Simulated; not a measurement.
# Ga3As3C: the cost of one run

Method: DFT PBE, scalar-relativistic, plane waves, PAW.

2 further runs of the same task are left out: 2 set aside as unsound or not needed. Runs told in other sessions of the task aren't counted.

## (1) Starting point

Symmetry: Pm, No. 6, monoclinic system. The conventional cell has a = 5.746 Å, b = 4.063 Å, c = 19.892 Å, α = 90.00°, β = 90.00°, γ = 90.00°. Ga (site symmetry m) has 3 As at 2.49 to 2.57 Å in its first shell of neighbours. Around As (site symmetry m) lie 3 Ga at 2.49 to 2.50 Å. Around Ga (site symmetry m) lie 4 As at 2.50 to 2.53 Å. As (site symmetry m) has 4 Ga at 2.51 to 2.57 Å in its first shell of neighbours. Ga (site symmetry m) has 3 As at 2.48 to 2.51 Å in its first shell of neighbours. Around As (site symmetry m) lie 1 C at 1.96 Å and 3 Ga at 2.48 to 2.50 Å. Around C (site symmetry m) lie 1 As at 1.96 Å.

Coordinates:

```cif
data_structure
_symmetry_space_group_name_H-M 'Pm'
_symmetry_Int_Tables_number 6
_cell_length_a 5.7459
_cell_length_b 4.0630
_cell_length_c 19.8924
_cell_angle_alpha 90.000
_cell_angle_beta 90.000
_cell_angle_gamma 90.000
_cell_volume 464.40
loop_
_atom_site_label
_atom_site_type_symbol
_atom_site_symmetry_multiplicity
_atom_site_Wyckoff_symbol
_atom_site_fract_x
_atom_site_fract_y
_atom_site_fract_z
_atom_site_occupancy
Ga1 Ga 1 b 0.50000 0.50000 0.20108 1
As1 As 1 a 0.25000 0.00000 0.20108 1
Ga2 Ga 1 a 0.06360 0.00000 0.31462 1
As2 As 1 b 0.80956 0.50000 0.29456 1
Ga3 Ga 1 b 0.48779 0.50000 0.37962 1
As3 As 1 a 0.28941 0.00000 0.42189 1
C1 C 1 a 0.28941 0.00000 0.52042 1
```

This is the geometry of the first run shown, built on a cell relaxed beforehand with the same method.

## (2) Plan of the line

Atoms count from 1 in the order of the input.

C is moved over the surface cell; relaxed at each place: the height of the adsorbate's atoms; substrate rigid; the origin of the map has the adsorbate above As6.

The axes are (1) position of C7 along the first surface vector, from above As6: 6 values from 0.000 to 0.833, periodic; (2) position of C7 along the second surface vector, from above As6: 6 values from 0.000 to 0.833, periodic.

Relaxed at each point: the height of the adsorbate's atoms; substrate rigid. Points are written as (first, second).

The two vectors of the plane (Å): (4.063, 0.000, 0.000); (0.000, 5.746, 0.000).

## (3) Point (0/6, 0/6) of the map's two axes

input.yaml reads:

```yaml
crystal:
  lattice:
    - [4.0629609257, 0.0, 0.0]
    - [0.0, 5.7458944445, 0.0]
    - [0.0, 0.0, 19.892442258]
  atoms:
    - { symbol: Ga, position: [0.5, 0.5, 0.201081393] }
    - { symbol: As, position: [0.0, 0.25, 0.201081393] }
    - { symbol: Ga, position: [0.0, 0.0635978709, 0.3146195193] }
    - { symbol: As, position: [0.5, 0.8095619862, 0.2945554352] }
    - { symbol: Ga, position: [0.5, 0.4877934284, 0.3796180935] }
    - { symbol: As, position: [0.0, 0.2894090607, 0.421890995] }
    - { symbol: C, position: [0.0, 0.2894090607, 0.5204208776], spin: 2.0 }
basis:
  ecutwfc: 420
kpoints:
  mp_grid: { grid: [7, 5, 1] }
hamiltonian:
  xc: pbe
  pseudopotentials: { kind: paw, paw: { folder: soft_1 } }
scf:
  occupations: { method: gaussian, width: 0.05 }
output:
  forces: true
  eigenvalues: true
  populations: true
magnetization:
  spin_polarized: true
relax:
  adjacent_minimum: "off"
  f_tol: 0.025
  max_steps: 16
  constraints: [{ sites: [0, 1, 2, 3, 4, 5] }, { sites: [6], fix: xy }]
efield:
  axis: 3
  dipole_correction: true
  ramp_width: 0.04
```

On the command line:

```
dft run input.yaml --threads 4 --pin off --max-ram 12288MiB --backend cpu --events-out ev --progress --plain --runs-dir out
```

What time and memory should one allow on 4 threads of Arm Neoverse V1, shared host?

About 93 s, with a peak of 1.2 GiB.
